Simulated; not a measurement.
## CH5GeNSi, SMILES [GeH3][C]1=N[SiH2]1: a single point in a Gaussian basis

Run with an electronic-structure code through its Python package.

Contents of `ch5gensi.xyz`:
```text
9

Ge    0.29400    1.11050   -1.00880
C    -0.46800   -0.30220    0.00930
N    -1.55180   -1.17820    0.23340
Si   -0.13900   -1.38040    1.26540
H     1.55710    0.69430   -1.73220
H     0.54410    2.36750   -0.08290
H    -0.76350    1.58320   -2.08820
H    -0.20100   -0.61130    2.51910
H     0.81660   -2.32970    0.86770
```

The script, `energy.py`:
```python
"""Single point of CH5GeNSi."""

import dft as az
import numpy as np

SETTINGS = {
    "basis": "cc-pVDZ",
    "functional": "r2scan",
}

mol = az.Crystal.molecule_from_extxyz("ch5gensi.xyz")

base = mol.calculation()
base = base.basis(gaussian=SETTINGS["basis"]).functional(SETTINGS["functional"])
base = base.forces()
data = base.session().plan(threads=1).execute().report

print(f"E = {data['free_energy_ev']:.6f} eV = {data['free_energy_ev'] / 27.211386246:.7f} Ha")
print("converged:", data["converged"], " doubts:", data["published_state_doubts"] or "none")

symbols = [site.symbol for site in mol.cartesian_sites]
print("forces (eV/A)")
for symbol, f in zip(symbols, data["forces_ev_ang"]):
    print(f"  {symbol:2s} {f[0]:9.4f} {f[1]:9.4f} {f[2]:9.4f}")

charges = data["charge_distribution"]
print("dipole moment", round(4.803205 * float(np.linalg.norm(charges["dipole_moment_e_ang"])), 3), "D")
print("Mulliken:", [(s, round(q, 3)) for s, q in zip(symbols, charges["mulliken_charges_e"])])
```

```console
$ python energy.py
E = -66997.544288 eV = -2462.1143400 Ha
converged: True  doubts: none
forces (eV/A)
  Ge   -1.4598    1.6759   -0.9478
  C    -3.9326   -0.9374   -1.7350
  N     2.3891    3.4303   -2.0282
  Si    0.6236   -1.0072    3.6132
  H     0.3266   -0.2820    0.0759
  H     0.0075   -0.7395   -0.2219
  H     0.5068   -0.0970    0.2964
  H     0.2666   -0.4904    0.7759
  H     1.2722   -1.5527    0.1715
dipole moment 2.286 D
Mulliken: [('Ge', 0.227), ('C', -0.037), ('N', -0.268), ('Si', 0.307), ('H', -0.025), ('H', -0.028), ('H', -0.045), ('H', -0.063), ('H', -0.069)]
```

Notes:
- Total energies depend on the basis set; only differences at equal settings carry meaning.
- The geometry is a force-field or estimated start, not a minimum of this method, and the basis set is short of its limit.
- Hardware and time: 7 s on 1 thread of Arm Neoverse V2, with other jobs on the host, peak memory 0.23 GiB.

(A comment or docstring line of the script was reworded after the run, the code is as it ran; lines on the test bed's own set-up are left out of the output.)
